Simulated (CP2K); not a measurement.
# CH4BFO (SMILES OCBF) at MNDO

What is the energy difference between two shapes of CH4BFO at MNDO? 

The calculation is run with CP2K 2026.2.

6 further runs of the same task are left out: 1 that didn't finish, 5 set aside as unsound or not needed.

## (1) The system as given

The species is CH4BFO (8 atoms), meant as a singlet with charge 0. SMILES: `OCBF`. Geometry: relaxed at PBE0-D4/def2-TZVP. This is one conformer, not always the lowest.

Bond lengths: O1–C2 1.408 Å, C2–B3 1.560 Å, B3–F4 1.317 Å, O1–H5 0.959 Å, C2–H6 1.105 Å, C2–H7 1.105 Å, B3–H8 1.201 Å. Angles: O1–C2–B3 113.4°, C2–B3–F4 121.5°, O1–C2–H6 112.5°, O1–C2–H7 112.5°, B3–C2–H6 106.7°, B3–C2–H7 106.6°, C2–O1–H5 108.9°, C2–B3–H8 120.7°, F4–B3–H8 117.8°, H6–C2–H7 104.5°.

## (2) Energy and gradient at MNDO

qs.inp reads:

```
&GLOBAL
   PROJECT_NAME qs
   RUN_TYPE ENERGY_FORCE
   PRINT_LEVEL MEDIUM
&END GLOBAL

&FORCE_EVAL
   METHOD QS
   &DFT
      CHARGE 0
      MULTIPLICITY 1
      &QS
         METHOD MNDO
         EPS_DEFAULT 1.0E-10
         &SE
            &COULOMB
               CUTOFF [angstrom] 50
               RC_RANGE [angstrom] 0
            &END COULOMB
            &EXCHANGE
               CUTOFF [angstrom] 50
               RC_RANGE [angstrom] 0
            &END EXCHANGE
         &END SE
      &END QS
      &POISSON
         PERIODIC NONE
         POISSON_SOLVER ANALYTIC
      &END POISSON
      &SCF
         SCF_GUESS ATOMIC
         EPS_SCF 1.0E-06
         MAX_SCF 80
         ADDED_MOS 4
         &DIAGONALIZATION
            ALGORITHM STANDARD
         &END DIAGONALIZATION
         &MIXING
            METHOD DIRECT_P_MIXING
            ALPHA 0.4
         &END MIXING
      &END SCF
      &PRINT
         &MOMENTS
            PERIODIC F
            REFERENCE COM
            MAX_MOMENT 1
         &END MOMENTS
         &MO ON
            ENERGIES T
            OCCUPATION_NUMBERS T
            NDIGITS 6
            &EACH
               QS_SCF 0
            &END EACH
            ADD_LAST NUMERIC
         &END MO
         &HIRSHFELD OFF
         &END HIRSHFELD
      &END PRINT
   &END DFT
   &SUBSYS
      &CELL
         ABC [angstrom] 12.8 13.7 11.7
         PERIODIC NONE
      &END CELL
      &COORD
         O     -1.240500     0.762600    -0.169300
         C      0.117900     0.425000    -0.013600
         B      0.368600    -1.112000     0.076000
         F     -0.622900    -1.976700     0.007200
         H     -1.319100     1.717500    -0.217300
         H      0.563100     0.872000     0.893700
         H      0.744200     0.799800    -0.843400
         H      1.481000    -1.545400     0.210800
      &END COORD
      &TOPOLOGY
         &CENTER_COORDINATES
         &END CENTER_COORDINATES
      &END TOPOLOGY
   &END SUBSYS
   &PRINT
      &FORCES ON
      &END FORCES
   &END PRINT
&END FORCE_EVAL
```

On the command line:

```sh
$ OMP_NUM_THREADS=1 cp2k.psmp -i qs.inp -o qs.out
```

Output:

```text
CP2K| version string:                                       CP2K version 2026.2
[...]
 GLOBAL| Method name                                                        CP2K
[...]
 GLOBAL| Run type                                                   ENERGY_FORCE
[...]
                             - Atoms:                                          8
[...]
                             - Spherical basis functions:                     20
[...]
 Number of electrons:                                                         24
[...]
     1 P_Mix/Diag. 0.40E+00    0.0     0.84606422       -32.8555546131 -3.29E+01
[...]
    17 DIIS/Diag.  0.23E-06    0.0     0.00000020       -38.9123310452 -1.66E-12
  *** SCF run converged in    17 steps ***
  Core-core repulsion energy [eV]:                           1463.88493186361688
  Core Hamiltonian energy [eV]:                             -1731.31864720639805
  Two-electron integral energy [eV]:                        -1582.84932296400757
  Electronic energy [eV]:                                   -2522.74330868840207
  Total energy [eV]:                                        -1058.85837682478495
  Atomic reference energy [eV]:                              1052.72824252963233
  Heat of formation [kcal/mol]:                              -141.36426632959780
[...]
 SE_DIPOLE| Moment [Debye]         -1.75428380      -1.82602304      -0.10756728
 SE_DIPOLE| Derivative [a.u.]       0.00000000       0.00000000       0.00000000
 ENERGY| Total FORCE_EVAL ( QS ) energy [hartree]            -38.912331045216874
 FORCES| Atomic forces [hartree/bohr]
 FORCES|   Atom     x               y               z               |f|
 FORCES|      1  1.54812982E-02  1.63057631E-02  9.43781146E-04   2.25042046E-02
 FORCES|      2 -2.13389152E-02  3.62854484E-03 -2.40280843E-03   2.17781800E-02
 FORCES|      3 -4.27823157E-03 -3.40955701E-02  9.65907053E-04   3.43765056E-02
 FORCES|      4  1.83390891E-02  8.99556165E-03  1.55904865E-03   2.04859208E-02
 FORCES|      5 -2.83525775E-03 -1.19552333E-02  2.04262075E-04   1.22885318E-02
 FORCES|      6  2.44958003E-03  6.57317954E-03  1.40167206E-02   1.56740418E-02
 FORCES|      7  5.34299593E-03  5.42972111E-03 -1.36897062E-02   1.56664461E-02
 FORCES|      8 -1.31605587E-02  5.11803312E-03 -1.59720482E-03   1.42107576E-02
 FORCES| Sum    -2.22044605E-16 -5.55111512E-17 -3.81639165E-17
 FORCES| Total atomic force                                       2.32038314E-16
[...]
```

It took 0.28 s on 1 thread of Arm Neoverse V2, shared host.

## (3) The distorted shape at the same level

molecule.inp reads:

```
&GLOBAL
  PROJECT molecule
  RUN_TYPE ENERGY_FORCE
  PRINT_LEVEL MEDIUM
&END
&FORCE_EVAL
  METHOD QUICKSTEP
  &DFT
    CHARGE 0
    MULTIPLICITY 1
    &QS
      METHOD MNDO
      EPS_DEFAULT 1.0E-10
      &SE
        &COULOMB
          CUTOFF [angstrom] 50
          RC_RANGE [angstrom] 0
        &END
        &EXCHANGE
          CUTOFF [angstrom] 50
          RC_RANGE [angstrom] 0
        &END
      &END
    &END
    ! cluster boundary conditions
    &POISSON
      PERIODIC NONE
      POISSON_SOLVER ANALYTIC
    &END
    &SCF
      SCF_GUESS ATOMIC
      EPS_SCF 1.0E-06
      MAX_SCF 80
      ADDED_MOS 4
      &DIAGONALIZATION
        ALGORITHM STANDARD
      &END
      &MIXING
        METHOD DIRECT_P_MIXING
        ALPHA 0.4
      &END
    &END
    &PRINT
      &MOMENTS
        PERIODIC F
        REFERENCE COM
        MAX_MOMENT 1
      &END
      &MO ON
        ENERGIES T
        OCCUPATION_NUMBERS T
        NDIGITS 6
        &EACH
          QS_SCF 0
        &END
        ADD_LAST NUMERIC
      &END
      &HIRSHFELD OFF
      &END
    &END
  &END
  ! structure
  &SUBSYS
    &CELL
      ABC [angstrom] 12.7 13.8 11.7
      PERIODIC NONE
    &END
    &COORD
      O     -1.233510     0.816215    -0.234032
      C      0.026152     0.449451    -0.043496
      B      0.387732    -1.211628     0.042765
      F     -0.618570    -1.927291     0.021639
      H     -1.307531     1.828410    -0.230020
      H      0.574204     0.879034     0.799366
      H      0.793269     0.741398    -0.851434
      H      1.398916    -1.507669     0.186177
    &END
    &TOPOLOGY
      &CENTER_COORDINATES
      &END
    &END
  &END
  ! extra output
  &PRINT
    &FORCES ON
    &END
  &END
&END
```

On the command line:

```sh
$ OMP_NUM_THREADS=1 cp2k.psmp molecule.inp > molecule.out
```

Output:

```text
CP2K| version string:                                       CP2K version 2026.2
[...]
 GLOBAL| Method name                                                        CP2K
[...]
 GLOBAL| Run type                                                   ENERGY_FORCE
[...]
                             - Atoms:                                          8
[...]
                             - Spherical basis functions:                     20
[...]
 Number of electrons:                                                         24
[...]
     1 P_Mix/Diag. 0.40E+00    0.0     0.83673798       -32.7213415788 -3.27E+01
[...]
    16 DIIS/Diag.  0.26E-06    0.0     0.00000047       -38.8776882795 -1.36E-11
  *** SCF run converged in    16 steps ***
  Core-core repulsion energy [eV]:                           1476.41024943485900
  Core Hamiltonian energy [eV]:                             -1728.29652325123038
  Two-electron integral energy [eV]:                        -1612.05885082552049
  Electronic energy [eV]:                                   -2534.32594866399040
  Total energy [eV]:                                        -1057.91569922913163
  Atomic reference energy [eV]:                              1052.72824252963233
  Heat of formation [kcal/mol]:                              -119.62560282262288
[...]
 SE_DIPOLE| Moment [Debye]         -1.35014234      -0.93063323      -0.20727716
 SE_DIPOLE| Derivative [a.u.]       0.00000000       0.00000000       0.00000000
 ENERGY| Total FORCE_EVAL ( QS ) energy [hartree]            -38.877688279505087
 FORCES| Atomic forces [hartree/bohr]
 FORCES|   Atom     x               y               z               |f|
 FORCES|      1 -6.29525235E-02  7.71462145E-02 -8.04386937E-03   9.98962585E-02
 FORCES|      2  1.09016014E-01 -6.03927824E-02 -1.67021368E-02   1.25740769E-01
 FORCES|      3 -1.58463139E-02  1.39921544E-01 -1.05689225E-04   1.40816034E-01
 FORCES|      4 -7.96951763E-02 -8.49301030E-02 -3.75498880E-03   1.16527007E-01
 FORCES|      5  1.44331549E-03 -5.78097951E-02 -9.39397265E-04   5.78354393E-02
 FORCES|      6 -1.61370951E-03  1.04689928E-02  2.83686108E-02   3.02817098E-02
 FORCES|      7 -1.79451507E-02  1.79968967E-03 -4.78584699E-03   1.86593582E-02
 FORCES|      8  6.75935441E-02 -2.62037605E-02  5.96331770E-03   7.27398475E-02
 FORCES| Sum    -5.55111512E-17 -8.32667268E-17 -1.38777878E-17
 FORCES| Total atomic force                                       1.01031820E-16
[...]
```

Wall time 0.3 s (1 thread of Arm Neoverse V2, shared host).

## (4) Outcome

At MNDO:

```
                                                  quantity            value
                                 first shape: total energy     -38.91233 Eh
                                first shape: dipole moment           2.53 D
                                  first shape: HOMO energy        -11.60 eV
                                  first shape: LUMO energy          1.09 eV
                                first shape: HOMO–LUMO gap         12.69 eV
    first shape: heat of formation at this unrelaxed shape  -141.4 kcal/mol
                     first shape: largest force on an atom       1.768 eV/Å
                             distorted shape: total energy     -38.87769 Eh
                            distorted shape: dipole moment           1.65 D
                              distorted shape: HOMO energy        -10.92 eV
                              distorted shape: LUMO energy          1.38 eV
                            distorted shape: HOMO–LUMO gap         12.30 eV
distorted shape: heat of formation at this unrelaxed shape  -119.6 kcal/mol
                 distorted shape: largest force on an atom       7.241 eV/Å
                    energy change with the atoms displaced         0.943 eV
```

**Reading.** With the atoms displaced the energy rises by 0.94 eV (91.0 kJ/mol). The first shape isn't relaxed at this level, so the change isn't measured from a minimum. The largest force (first shape) is 1.77 eV/Å: the shape isn't a stationary point for this species at this level.
